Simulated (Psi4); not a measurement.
**CsNa (NaCs) at B3LYP/def2-QZVPPD (core potential, sweep point 7)**

Aim: the vertical ionisation energy of CsNa (NaCs) at B3LYP/def2-QZVPPD (core potential, sweep point 7), from 2 runs. 

The calculation is run with Psi4 1.11.

## 1. The system as given

CsNa has 2 atoms, charge 0, and is taken as a singlet. As SMILES, `[Na][Cs]`. The coordinates come from a PBE0-D4/def2-TZVP relaxation.

Bond lengths: Na1–Cs2 3.905 Å.

## 2. The energy at B3LYP/def2-QZVPPD (core potential, sweep point 7)

csna.dat

```
memory 1600 mb

molecule geom {
  0 1
  Na     0.000000     0.000000    -0.259290
  Cs     0.000000     0.000000     3.645610
  units angstrom
  symmetry c1
}

set basis def2-QZVPPD
set puream true
set scf_type pk
set dft_radial_points 99
set dft_spherical_points 590

result, w = energy('b3lyp', return_wfn=True)
```

Launch:

```sh
$ psi4 csna.dat csna.out -n 1
```

csna.out:

```text
[...]
    !!!  WARNING: ECP capability is in beta. Please check occupations closely.  !!!
[...]
  Running in c1 symmetry.
[...]
  Nuclear repulsion =   13.416103832705067
[...]
  Multiplicity = 1
[...]
  Nalpha       = 10
  Nbeta        = 10
[...]
    Number of basis functions: 120
[...]
   @RKS iter   1:  -182.43118423876933   -4.03233e-01   1.58123e-03 DIIS/ADIIS
[...]
   @RKS iter   7:  -182.46998490610787   -4.59218e-08   6.49039e-07 DIIS
[...]
    Orbital Energies [Eh]
    ---------------------
    Doubly Occupied:
       1A    -38.464053     2A     -2.191681     3A     -1.123588
       4A     -1.123444     5A     -1.123444     6A     -1.065175
       7A     -0.541197     8A     -0.541197     9A     -0.538955
      10A     -0.107723
[...]
  @RKS Final Energy:  -182.46998490610787
   => Energetics <=
    Nuclear Repulsion Energy =             13.4161038327050672
    One-Electron Energy =                -287.9752373880069172
    Two-Electron Energy =                 106.3046965327122848
    DFT Exchange-Correlation Energy =     -14.2155478835182780
    Empirical Dispersion Energy =           0.0000000000000000
    VV10 Nonlocal Energy =                  0.0000000000000000
    Total Energy =                       -182.4699849061078396
[...]
 Multipole Moments:
 ------------------------------------------------------------------------------------
     Multipole            Electronic (a.u.)      Nuclear  (a.u.)        Total (a.u.)
 ------------------------------------------------------------------------------------
 L = 1.  Multiply by 2.5417464519 to convert [e a0] to [Debye]
 Dipole X            :         -0.0000000            0.0000000           -0.0000000
 Dipole Y            :          0.0000000            0.0000000            0.0000000
 Dipole Z            :         61.0797147          -59.4070132            1.6727015
 Magnitude           :                                                    1.6727015
[...]
```

Run time: 9.9 s. Hardware: 1 thread of Intel Xeon at 2.70GHz, shared host; peak memory 0.76 GiB.

## 3. The doublet cation, same level

input.inp

```
memory 1600 mb

molecule {
  1 2
  Na     0.000000     0.000000    -0.259290
  Cs     0.000000     0.000000     3.645610
  symmetry c1
}

set {
  basis def2-QZVPPD
  reference uks
  puream true
  scf_type pk
  dft_radial_points 99
  dft_spherical_points 590
  maxiter 100
}

energy_value, wavefunction = energy("b3lyp", return_wfn=True)
```

Launch:

```sh
$ psi4 -n 1 input.inp input.out
```

input.out:

```text
[...]
    !!!  WARNING: ECP capability is in beta. Please check occupations closely.  !!!
[...]
  Running in c1 symmetry.
[...]
  Nuclear repulsion =   13.416103832705067
[...]
  Multiplicity = 2
[...]
  Nalpha       = 10
  Nbeta        = 9
[...]
    Number of basis functions: 120
[...]
   @UKS iter   1:  -182.29590085569595   -2.67949e-01   1.07587e-03 DIIS/ADIIS
[...]
   @UKS iter   6:  -182.31208648952042   -9.40052e-08   7.29866e-07 DIIS
[...]
   @S^2 Observed:                7.500633564E-01
[...]
    Orbital Energies [Eh]
    ---------------------
    Alpha Occupied:
       1A    -38.646093     2A     -2.374036     3A     -1.305419
       4A     -1.305239     5A     -1.305239     6A     -1.223549
       7A     -0.697988     8A     -0.697988     9A     -0.697781
      10A     -0.270300
    Alpha Virtual:
      11A     -0.170706    12A     -0.151937    13A     -0.151937
      14A     -0.132426    15A     -0.120211    16A     -0.120211
      17A     -0.115191    18A     -0.114040    19A     -0.114040
      20A     -0.085573    21A     -0.085573    22A     -0.070071
      23A     -0.058213    24A     -0.051567    25A     -0.051567
[...]
  @UKS Final Energy:  -182.31208648952042
   => Energetics <=
    Nuclear Repulsion Energy =             13.4161038327050672
    One-Electron Energy =                -284.6099261729805221
    Two-Electron Energy =                 103.0050023946579074
    DFT Exchange-Correlation Energy =     -14.1232665439028757
    Empirical Dispersion Energy =           0.0000000000000000
    VV10 Nonlocal Energy =                  0.0000000000000000
    Total Energy =                       -182.3120864895204249
[...]
 Multipole Moments:
 ------------------------------------------------------------------------------------
     Multipole            Electronic (a.u.)      Nuclear  (a.u.)        Total (a.u.)
 ------------------------------------------------------------------------------------
 L = 1.  Multiply by 2.5417464519 to convert [e a0] to [Debye]
 Dipole X            :          0.0000000            0.0000000            0.0000000
 Dipole Y            :         -0.0000000            0.0000000           -0.0000000
 Dipole Z            :         58.4369389          -59.4070132           -0.9700743
 Magnitude           :                                                    0.9700743
[...]
```

It took 12 s on 1 thread of Intel Xeon at 2.70GHz, shared host; peak memory 0.76 GiB.

## 4. Results

Level: B3LYP/def2-QZVPPD (core potential, sweep point 7).

| quantity | value |
| --- | --- |
| singlet CsNa: total energy | -182.46998 Eh |
| singlet CsNa: dipole moment | 4.25 D |
| singlet CsNa: HOMO energy | -2.93 eV |
| singlet CsNa: LUMO energy | -1.40 eV |
| singlet CsNa: HOMO–LUMO gap | 1.53 eV |
| doublet cation: total energy | -182.31209 Eh |
| doublet cation: HOMO energy (highest over α and β) | -7.36 eV |
| doublet cation: LUMO energy (lowest over α and β) | -5.65 eV |
| doublet cation: ⟨S²⟩ | 0.750 |
| vertical ionisation energy (to the doublet cation) | 4.297 eV |

**Reading.** The vertical ionisation energy comes to 4.30 eV (415 kJ/mol). The negative HOMO energy of the first species, 2.93 eV, lies 1.37 eV below that difference.
